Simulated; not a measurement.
# C2H11AlOSi2: molecular dynamics

Purpose: to follow the molecule's vibrations and see whether its bonds hold. The start is relaxed first. Runs: 101 steps of 0.5 fs under a Langevin thermostat at 2000 K; 135 steps of 1 fs under a Langevin thermostat at 1000 K. SMILES of the start: C[Si](O)([AlH2])C[SiH3].

Program: an electronic-structure code. Level of theory: UKS BLYP-D4/STO-3G. These are calculated values, not measurements.

## 1. Starting point

Bond lengths (14 of 16 bonds, heavy atoms first): C1–Si2 1.897 Å, Si2–O3 1.688 Å, Si2–Al4 2.382 Å, Si2–C5 1.860 Å, C5–Si6 1.886 Å, C1–H7 1.122 Å, C1–H8 1.089 Å, C1–H9 1.030 Å, O3–H10 1.007 Å, Al4–H11 1.600 Å, Al4–H12 1.571 Å, C5–H13 1.142 Å, C5–H14 1.110 Å, Si6–H15 1.451 Å. Angles (14 of 28 angles, heavy atoms first): C1–Si2–O3 108.6°, C1–Si2–Al4 109.2°, C1–Si2–C5 112.4°, O3–Si2–Al4 107.7°, O3–Si2–C5 109.7°, Al4–Si2–C5 109.1°, Si2–C5–Si6 110.5°, Si2–C1–H7 105.5°, Si2–C1–H8 106.7°, Si2–C1–H9 110.3°, Si2–O3–H10 106.9°, Si2–Al4–H11 117.2°, Si2–Al4–H12 119.8°, Si2–C5–H13 112.3°.

The coordinates stand in the first input below.

## 2. Preparing the start

Contents of input.yaml:

```yaml
crystal:
  periodic: [false, false, false]
  atoms:
    - { symbol: C, position_ang: [0.0586, -1.906, 0.0884] }
    - { symbol: Si, position_ang: [0.5328, -0.1155, -0.3226] }
    - { symbol: O, position_ang: [1.8892, 0.3047, 0.5897] }
    - { symbol: Al, position_ang: [1.133, 0.0292, -2.6227] }
    - { symbol: C, position_ang: [-0.8499, 1.0802, 0.0236] }
    - { symbol: Si, position_ang: [-1.2421, 1.1217, 1.8674] }
    - { symbol: H, position_ang: [-0.8914, -2.1009, -0.4764] }
    - { symbol: H, position_ang: [-0.1368, -1.9393, 1.1591] }
    - { symbol: H, position_ang: [0.8181, -2.5478, -0.1792] }
    - { symbol: H, position_ang: [2.5992, -0.3812, 0.3926] }
    - { symbol: H, position_ang: [0.9141, -1.2787, -3.5188] }
    - { symbol: H, position_ang: [1.5602, 1.4126, -3.2315] }
    - { symbol: H, position_ang: [-1.8056, 0.8128, -0.5412] }
    - { symbol: H, position_ang: [-0.5702, 2.1172, -0.2567] }
    - { symbol: H, position_ang: [-2.2936, 2.0855, 2.1333] }
    - { symbol: H, position_ang: [-1.7121, -0.1853, 2.3079] }
    - { symbol: H, position_ang: [-0.0225, 1.4903, 2.6273] }
magnetization:
  spin_polarized: true
basis:
  gaussian: { orbitals: STO-3G }
hamiltonian:
  xc: blyp
  dispersion: d4
relax:
  f_tol: 0.02
  max_steps: 40
```

Run with:

```
> dft run input.yaml --threads 1 --pin off --max-ram 2048MiB --backend cpu --events-out ev --progress --plain --runs-dir out
```

Output, shortened:

```text
Warning: RAYON_NUM_THREADS=1 ignored (pool sized by the plan → 1); use --threads N
[...]
Functional definition: BLYP
[...]
726 factors; integrals over basis functions are off by at most 1.3e-5 eV
[...]
mean field -26331.06539508 eV, -967.6488054321 hartree, gradient 2.4e-5 eV, S^2 0.000000; 0 other end points of the search recorded, 0 dependent functions left out
[...]
reference -26331.06573362 eV, -967.6488178731 hartree; 36, 36 occupied and 17, 17 virtual orbitals, 726 factors
relax step   1: F+E_penalty+E_count = -26332.02259679 eV  Δ(F+E_penalty+E_count) = +0.000e0 eV  max|allowed force component| = 3.343e0 eV/Å  Δτ_max = 0.0000 Å  (26 SCF iters, accepted)
[...]
relax step   3: F+E_penalty+E_count = -26332.66694752 eV  Δ(F+E_penalty+E_count) = -8.310e-2 eV  max|allowed force component| = 1.738e-1 eV/Å  Δτ_max = 0.0870 Å  (26 SCF iters, accepted)
[...]
relax step   5: F+E_penalty+E_count = -26332.67322093 eV  Δ(F+E_penalty+E_count) = -1.858e-3 eV  max|allowed force component| = 2.603e-2 eV/Å  Δτ_max = 0.0588 Å  (25 SCF iters, accepted)
[...]
relax step   7: F+E_penalty+E_count = -26332.67609317 eV  Δ(F+E_penalty+E_count) = -1.235e-3 eV  max|allowed force component| = 1.085e-1 eV/Å  Δτ_max = 0.0777 Å  (25 SCF iters, accepted)
[...]
relax step   9: F+E_penalty+E_count = -26332.67966347 eV  Δ(F+E_penalty+E_count) = -1.802e-3 eV  max|allowed force component| = 1.463e-1 eV/Å  Δτ_max = 0.0779 Å  (25 SCF iters, accepted)
[...]
relax step  10: F+E_penalty+E_count = -26332.67746723 eV  Δ(F+E_penalty+E_count) = +2.196e-3 eV  max|allowed force component| = 2.532e-1 eV/Å  Δτ_max = 0.1806 Å  (24 SCF iters, rejected (line search))
[...]
726 factors; integrals over basis functions are off by at most 2.3e-5 eV
mean field -26331.73464398 eV, -967.6733998755 hartree, gradient 1.1e-5 eV, S^2 0.000000; 0 other end points of the search recorded, 0 dependent functions left out
[...]
```

## 3. More of the same log: start relaxed

Output, continued, shortened:

```text
reference -26331.73498366 eV, -967.6734123585 hartree; 36, 36 occupied and 17, 17 virtual orbitals, 726 factors
relax step  11: F+E_penalty+E_count = -26332.68239375 eV  Δ(F+E_penalty+E_count) = -2.730e-3 eV  max|allowed force component| = 9.066e-2 eV/Å  Δτ_max = 0.0882 Å  (25 SCF iters, accepted)
[...]
relax step  16: F+E_penalty+E_count = -26332.68638132 eV  Δ(F+E_penalty+E_count) = -2.367e-4 eV  max|allowed force component| = 1.201e-2 eV/Å  Δτ_max = 0.0443 Å  (25 SCF iters, accepted)
[...]
relax step  17: F+E_penalty+E_count = -26332.68649300 eV  Δ(F+E_penalty+E_count) = -1.117e-4 eV  max|allowed force component| = 9.795e-3 eV/Å  Δτ_max = 0.0328 Å  (26 SCF iters, accepted)
727 factors; integrals over basis functions are off by at most 1.8e-5 eV
[...]
Atom 7 at    -0.456482    -2.078508     0.955173 Å, force    -0.003099    -0.001534     0.009795 eV/Å
Atom 8 at     0.721477    -2.712514    -0.223454 Å, force     0.005174    -0.005030    -0.001153 eV/Å
Atom 9 at     2.428100    -0.464750     0.691012 Å, force    -0.001468     0.004844     0.001843 eV/Å
Atom 10 at     1.139983    -1.022465    -3.628564 Å, force    -0.000122     0.001321    -0.000100 eV/Å
Atom 11 at     1.734143     1.456580    -3.099905 Å, force    -0.000215    -0.001403     0.001817 eV/Å
Atom 12 at    -1.891891     0.500851    -0.285249 Å, force     0.003607     0.002314     0.001618 eV/Å
Atom 13 at    -0.866895     1.928896    -0.483510 Å, force    -0.001786    -0.004303     0.002201 eV/Å
Atom 14 at    -2.301324     1.946577     2.236892 Å, force    -0.000019     0.001522    -0.003195 eV/Å
Atom 15 at    -0.971285     0.054598     2.660976 Å, force    -0.001632     0.005647    -0.004011 eV/Å
Atom 16 at     0.037193     2.172173     2.340096 Å, force    -0.004572    -0.005311    -0.002916 eV/Å
Dipole moment:     0.123122    -0.153194    -0.337537 e Å
```

It took 1.8 min on 1 thread of Arm Neoverse V2, shared host; peak memory 0.19 GiB.

Step by step:

```csv
step,energy from step 1 (eV),largest force component (eV/Å)
1,0.0000,3.3431
2,-0.5612,0.6269
3,-0.6444,0.1738
4,-0.6488,0.0596
5,-0.6506,0.0260
6,-0.6523,0.0656
7,-0.6535,0.1085
8,-0.6553,0.1475
9,-0.6571,0.1463
10x,-0.6549,0.2532
11,-0.6598,0.0907
12,-0.6612,0.0604
13,-0.6624,0.0839
14,-0.6630,0.0515
15,-0.6635,0.0169
16,-0.6638,0.0120
17,-0.6639,0.0098
```

Step 1 is the start. 1 step was tried and not accepted (10; marked x where the table lists them).

After: Bond lengths (14 of 16 bonds, heavy atoms first): C1–Si2 1.913 Å, Si2–O3 1.755 Å, Si2–Al4 2.332 Å, Si2–C5 1.905 Å, C5–Si6 1.892 Å, C1–H7 1.106 Å, C1–H8 1.106 Å, C1–H9 1.106 Å, O3–H10 1.042 Å, Al4–H11 1.517 Å, Al4–H12 1.516 Å, C5–H13 1.107 Å, C5–H14 1.107 Å, Si6–H15 1.457 Å. Angles (14 of 28 angles, heavy atoms first): C1–Si2–O3 107.9°, C1–Si2–Al4 112.5°, C1–Si2–C5 106.3°, O3–Si2–Al4 116.0°, O3–Si2–C5 100.7°, Al4–Si2–C5 112.5°, Si2–C5–Si6 112.9°, Si2–C1–H7 111.0°, Si2–C1–H8 111.4°, Si2–C1–H9 112.3°, Si2–O3–H10 103.3°, Si2–Al4–H11 120.9°, Si2–Al4–H12 120.8°, Si2–C5–H13 109.2°.

## 4. Run 1

101 steps of 0.5 fs under a Langevin thermostat at 2000 K, from the relaxed start.

Contents of input.yaml:

```yaml
crystal:
  periodic: [false, false, false]
  atoms:
    - { symbol: C, position_ang: [-0.084779, -1.968755, -0.080338] }
    - { symbol: Si, position_ang: [0.50765, -0.182783, -0.423374] }
    - { symbol: O, position_ang: [1.675298, 0.24481, 0.815621] }
    - { symbol: Al, position_ang: [1.202406, 0.117119, -2.629536] }
    - { symbol: C, position_ang: [-0.941813, 0.960748, 0.047392] }
    - { symbol: Si, position_ang: [-1.039837, 1.29672, 1.906939] }
    - { symbol: H, position_ang: [-0.910944, -2.249796, -0.759971] }
    - { symbol: H, position_ang: [-0.456482, -2.078508, 0.955173] }
    - { symbol: H, position_ang: [0.721477, -2.712514, -0.223454] }
    - { symbol: H, position_ang: [2.4281, -0.46475, 0.691012] }
    - { symbol: H, position_ang: [1.139983, -1.022465, -3.628564] }
    - { symbol: H, position_ang: [1.734143, 1.45658, -3.099905] }
    - { symbol: H, position_ang: [-1.891891, 0.500851, -0.285249] }
    - { symbol: H, position_ang: [-0.866895, 1.928896, -0.48351] }
    - { symbol: H, position_ang: [-2.301324, 1.946577, 2.236892] }
    - { symbol: H, position_ang: [-0.971285, 0.054598, 2.660976] }
    - { symbol: H, position_ang: [0.037193, 2.172173, 2.340096] }
magnetization:
  spin_polarized: true
basis:
  gaussian: { orbitals: STO-3G }
hamiltonian:
  xc: blyp
  dispersion: d4
md:
  timestep: 0.5
  n_steps: 101
  ensemble: nvt_langevin
  temperature: 2000.0
  initial_velocities: maxwell_boltzmann
  seed: 426199
  friction: 1.0
```

Run with:

```
> dft run input.yaml --threads 1 --pin off --max-ram 2048MiB --backend cpu --events-out ev --progress --plain --runs-dir out
```

Output, shortened:

```text
Warning: RAYON_NUM_THREADS=1 ignored (pool sized by the plan → 1); use --threads N
[...]
[... 1 set-up line as earlier in the session ...]
[...]
723 factors; integrals over basis functions are off by at most 1.4e-5 eV
[...]
mean field -26331.73711268 eV, -967.6734905986 hartree, gradient 2.3e-5 eV, S^2 0.000000; 0 other end points of the search recorded, 0 dependent functions left out
[...]
reference -26331.73745606 eV, -967.6735032175 hartree; 36, 36 occupied and 17, 17 virtual orbitals, 723 factors
md step     0: t =     0.00 fs  T =  1882.4 K  F+E_penalty+E_count = -26332.68648942 eV  E_kin = 4.136320 eV  (26 SCF iters)
[...]
md step    12: t =     6.00 fs  T =  1747.6 K  F+E_penalty+E_count = -26330.45875065 eV  E_kin = 3.840317 eV  (27 SCF iters, 3 dispersion substeps)
[...]
md step    24: t =    12.00 fs  T =  1978.4 K  F+E_penalty+E_count = -26331.41523700 eV  E_kin = 4.347439 eV  (26 SCF iters, 3 dispersion substeps)
[...]
md step    36: t =    18.00 fs  T =  1967.8 K  F+E_penalty+E_count = -26331.70099825 eV  E_kin = 4.324069 eV  (26 SCF iters, 3 dispersion substeps)
[...]
md step    48: t =    24.00 fs  T =  1676.4 K  F+E_penalty+E_count = -26330.80952520 eV  E_kin = 3.683823 eV  (27 SCF iters, 3 dispersion substeps)
md step    49: t =    24.50 fs  T =  2128.4 K  F+E_penalty+E_count = -26330.90479242 eV  E_kin = 4.676890 eV  (27 SCF iters, 3 dispersion substeps)
```

## 5. The output, continued: dynamics from the start

Output, continued, shortened:

```text
md step    50: t =    25.00 fs  T =  2060.6 K  F+E_penalty+E_count = -26330.97364944 eV  E_kin = 4.528107 eV  (25 SCF iters, 3 dispersion substeps)
[...]
md step    63: t =    31.50 fs  T =  2030.2 K  F+E_penalty+E_count = -26330.58664057 eV  E_kin = 4.461294 eV  (28 SCF iters, 5 dispersion substeps)
[...]
md step    76: t =    38.00 fs  T =  1482.6 K  F+E_penalty+E_count = -26330.88558319 eV  E_kin = 3.257923 eV  (27 SCF iters, 5 dispersion substeps)
[...]
md step    89: t =    44.50 fs  T =  2447.0 K  F+E_penalty+E_count = -26330.33812576 eV  E_kin = 5.377142 eV  (26 SCF iters, 5 dispersion substeps)
[...]
md step   100: t =    50.00 fs  T =  2000.8 K  F+E_penalty+E_count = -26330.43151500 eV  E_kin = 4.396630 eV  (27 SCF iters, 3 dispersion substeps)
[...]
Atom 7 at    -0.650643    -2.151618     1.103631 Å, force     0.874154     0.949095    -2.238932 eV/Å
Atom 8 at     0.632149    -2.785074    -0.076080 Å, force    -0.101460     1.117696     0.433706 eV/Å
Atom 9 at     2.126855    -0.377495     1.301257 Å, force     0.955092    -1.879044     0.011272 eV/Å
Atom 10 at     1.271336    -1.249951    -3.528320 Å, force     0.058357     1.533727     0.523780 eV/Å
Atom 11 at     1.679326     1.427897    -3.337388 Å, force     0.266533     0.895992    -0.454605 eV/Å
Atom 12 at    -1.909708     0.622307    -0.471431 Å, force     0.109960    -0.791069     0.404862 eV/Å
Atom 13 at    -0.944507     1.958285    -0.516672 Å, force     0.862874     1.374506    -0.527099 eV/Å
Atom 14 at    -2.211662     1.892280     2.585547 Å, force    -1.687106     0.715964    -0.289573 eV/Å
Atom 15 at    -0.904170     0.179843     2.755915 Å, force     0.146281    -0.123780    -0.556733 eV/Å
Atom 16 at    -0.076965     2.262902     2.308282 Å, force     0.571628     0.435958    -0.117265 eV/Å
Dipole moment:     0.231994    -0.074955    -0.547786 e Å
```

It took 10 min on 1 thread of Arm Neoverse V2, shared host; peak memory 0.15 GiB.

## 6. What the atoms did

The trajectory, every 6 steps (energies from step 0):

| time (fs) | T (K) | potential energy change (meV/atom) |
| --- | --- | --- |
| 0.0 | 1882 | 0.0 |
| 3.0 | 1943 | 109.5 |
| 6.0 | 1748 | 131.0 |
| 9.0 | 1975 | 88.6 |
| 12.0 | 1978 | 74.8 |
| 15.0 | 1576 | 116.9 |
| 18.0 | 1968 | 58.0 |
| 21.0 | 1815 | 69.4 |
| 24.0 | 1676 | 110.4 |
| 27.0 | 2365 | 86.1 |
| 30.0 | 2089 | 132.7 |
| 33.0 | 2022 | 125.5 |
| 36.0 | 1757 | 91.3 |
| 39.0 | 2024 | 116.0 |
| 42.0 | 2195 | 174.4 |
| 45.0 | 2170 | 137.6 |
| 48.0 | 2407 | 93.0 |
| 50.5 | 2669 | 121.9 |

time (fs), T (K) and a bar:
```
      0.0       1882 ##############
      2.0       1963 ################
      4.5       1845 #############
      6.5       1789 ############
      9.0       1975 ################
     11.0       1579 ########
     13.0       2026 #################
     15.5       1622 ########
     17.5       1971 ################
     20.0       1954 ###############
     22.0       2201 ####################
     24.0       1676 ##########
     26.5       2258 ######################
     28.5       2005 ################
     30.5       2258 ######################
     33.0       2022 #################
     35.0       1209 
     37.5       1680 ##########
     39.5       2344 #######################
     41.5       1850 #############
     44.0       1720 ##########
     46.0       1986 ################
     48.5       2501 ###########################
     50.5       2669 ##############################
```

## 7. Snapshots as a file

Extended XYZ, with forces in eV/Å:

```xyz
17
time_fs=8.5 T=1752 dE=1.7139
C    -0.074   -1.968   -0.066   -2.968    0.455   -0.957
Si    0.466   -0.165   -0.413    0.177   -0.097   -0.634
O     1.654    0.270    0.804    3.353   -2.739    0.317
Al    1.254    0.128   -2.684    0.109    4.235    2.453
C    -0.954    1.024    0.075    0.010    0.250   -2.414
Si   -1.085    1.298    1.861    3.070    0.254    2.401
H    -0.793   -2.286   -0.908    0.094    0.633    1.396
H    -0.498   -2.288    0.944    0.589    0.531   -1.141
H     0.735   -2.564   -0.361    2.402   -1.729    0.238
H     2.521   -0.603    0.752   -3.345    3.057   -0.091
H     1.252   -0.951   -3.602    0.128   -1.782   -1.758
H     1.739    1.705   -3.025   -0.654   -2.513    0.257
H    -1.905    0.548   -0.114   -0.826   -0.829   -0.975
H    -0.950    1.919   -0.634    0.097   -0.597    1.349
H    -2.214    1.961    2.352   -1.506    0.689    0.150
H    -0.989    0.022    2.643   -0.051    0.757   -0.712
H     0.068    2.175    2.229   -0.680   -0.578    0.121
17
time_fs=17.0 T=1710 dE=1.5961
C     0.003   -1.986   -0.043   -1.679    0.961    3.290
Si    0.455   -0.194   -0.404    0.830    0.650   -1.791
O     1.609    0.338    0.775    2.088   -1.160    0.292
Al    1.278    0.169   -2.744   -1.359   -2.842    2.349
C    -0.912    1.034    0.047   -0.007    1.114   -1.301
Si   -1.057    1.305    1.889    3.015    0.917    1.636
H    -0.665   -2.286   -0.769   -2.525   -0.801   -2.583
H    -0.515   -2.343    0.927    1.091    1.138   -1.027
H     0.799   -2.626   -0.220    2.796   -1.764   -0.083
H     2.439   -0.368    0.662   -1.496    1.270    0.234
H     1.383   -1.030   -3.699    0.024    0.430    0.075
H     1.704    1.492   -3.052    0.710    2.059   -0.756
H    -1.904    0.599   -0.132   -0.331    0.058   -1.233
H    -0.717    2.007   -0.624   -0.987   -1.993    1.851
H    -2.230    1.952    2.325   -1.404    0.327   -0.009
H    -1.028   -0.035    2.673    0.336    1.707   -0.955
H    -0.015    2.440    2.225   -1.101   -2.072    0.011
17
time_fs=25.0 T=2061 dE=1.7128
C    -0.022   -1.964    0.044    0.544   -2.685   -3.916
Si    0.473   -0.178   -0.394   -0.510   -0.773   -3.407
O     1.565    0.314    0.748    1.169    1.528    2.251
Al    1.308    0.132   -2.737   -0.688    2.714    3.038
C    -0.919    1.024    0.013    0.259   -0.607    1.667
Si   -1.059    1.323    1.892    1.076    3.208    0.928
H    -0.684   -2.567   -0.771    0.947    2.019    1.851
H    -0.548   -2.063    1.022    0.987   -0.545   -0.013
H     1.011   -2.537   -0.211   -2.187    0.751    2.132
H     2.423   -0.232    0.821    0.141   -0.592   -0.451
H     1.289   -0.814   -3.810    0.094   -1.488   -1.530
H     1.686    1.649   -3.030   -0.139   -1.311    0.074
H    -1.888    0.575   -0.125   -0.974   -0.392   -1.302
H    -0.777    1.906   -0.593   -0.451    0.967   -0.243
H    -2.307    2.114    2.361    1.198   -1.176   -0.812
H    -1.030    0.033    2.553    0.003   -0.040    0.190
H     0.097    2.276    2.362   -1.470   -1.578   -0.456
17
time_fs=33.5 T=2134 dE=2.0005
C     0.024   -1.952    0.075   -1.334   -2.358   -0.381
Si    0.463   -0.122   -0.375    2.897   -3.256   -2.972
O     1.522    0.302    0.847    5.441   -0.448    2.465
Al    1.294    0.137   -2.682   -0.879   -0.852    0.487
C    -0.885    0.986    0.006   -2.911    2.356   -1.057
Si   -1.078    1.385    1.882    3.170   -0.095    1.094
H    -0.793   -2.399   -0.548    0.605    0.423   -1.058
H    -0.591   -2.047    0.999    1.136    0.501    0.821
H     0.826   -2.807    0.074   -0.985    2.004    0.199
H     2.587   -0.268    0.867   -4.257    1.732   -0.709
H     1.326   -1.100   -3.661    0.134    0.873    0.665
H     1.573    1.534   -3.234    0.105   -0.221    0.076
H    -1.732    0.520   -0.586   -0.218    0.309    1.392
H    -0.766    1.936   -0.607    0.216   -0.477    0.905
H    -2.217    2.018    2.475   -0.903    0.189   -0.333
H    -0.822    0.131    2.625   -0.510    0.346   -0.352
H     0.114    2.260    2.428   -1.707   -1.026   -1.242
17
time_fs=42.0 T=2195 dE=2.9641
C    -0.005   -1.976    0.054    1.071   -0.076    2.736
Si    0.508   -0.099   -0.381    1.551   -3.132   -2.591
O     1.511    0.266    0.877    3.065    1.014    2.914
Al    1.297    0.151   -2.740   -0.719   -0.095    1.308
C    -0.932    1.010   -0.013    6.362    6.840    3.615
Si   -1.097    1.398    1.916   -0.648   -1.376    1.205
H    -0.712   -2.252   -0.632   -4.393    0.047   -2.145
H    -0.409   -2.105    1.137    0.225    0.605   -1.837
H     0.489   -2.957   -0.117    2.327    0.818    0.474
H     2.416   -0.290    1.044   -1.882    0.528   -1.115
H     1.334   -1.185   -3.548    0.173    0.908    0.109
H     1.571    1.608   -3.264   -0.037   -1.065    0.074
H    -1.638    0.583   -0.478   -7.785   -4.080   -3.604
H    -0.789    2.003   -0.661   -0.152   -1.786    1.785
H    -2.440    1.880    2.604    1.802   -0.405   -1.527
H    -0.780    0.143    2.716   -0.538    0.856   -0.998
H     0.022    2.225    2.376   -0.422    0.401   -0.404
17
time_fs=50.5 T=2669 dE=2.0725
C    -0.093   -1.917    0.078   -2.699   -2.362   -3.198
Si    0.538   -0.123   -0.392    0.491   -1.026    0.023
O     1.531    0.342    0.961   -1.103    2.486   -0.485
Al    1.268    0.151   -2.739   -0.658   -2.887    1.331
C    -0.951    0.990   -0.049   -1.611    0.098    1.888
Si   -1.106    1.355    1.904    1.485   -1.517   -0.695
H    -0.898   -2.215   -0.986    2.038    0.978    3.947
H    -0.651   -2.152    1.104    0.874    0.949   -2.239
H     0.632   -2.785   -0.076   -0.102    1.118    0.434
H     2.127   -0.378    1.301    0.955   -1.879    0.011
H     1.271   -1.250   -3.528    0.058    1.534    0.524
H     1.679    1.428   -3.337    0.267    0.896   -0.455
H    -1.910    0.622   -0.471    0.110   -0.791    0.405
H    -0.945    1.958   -0.517    0.863    1.375   -0.527
H    -2.212    1.892    2.586   -1.687    0.716   -0.290
H    -0.904    0.180    2.756    0.146   -0.124   -0.557
H    -0.077    2.263    2.308    0.572    0.436   -0.117
```

On run 1: Against a set 2000 K the second half averages 2018 K with a spread of 367 K. A friction of 1 per fs wipes out velocities within 1 fs: the temperature is held, but the motion is overdamped and says nothing of rates. The bonding pattern survives the run.

(Part 1 of 2 ends here.)
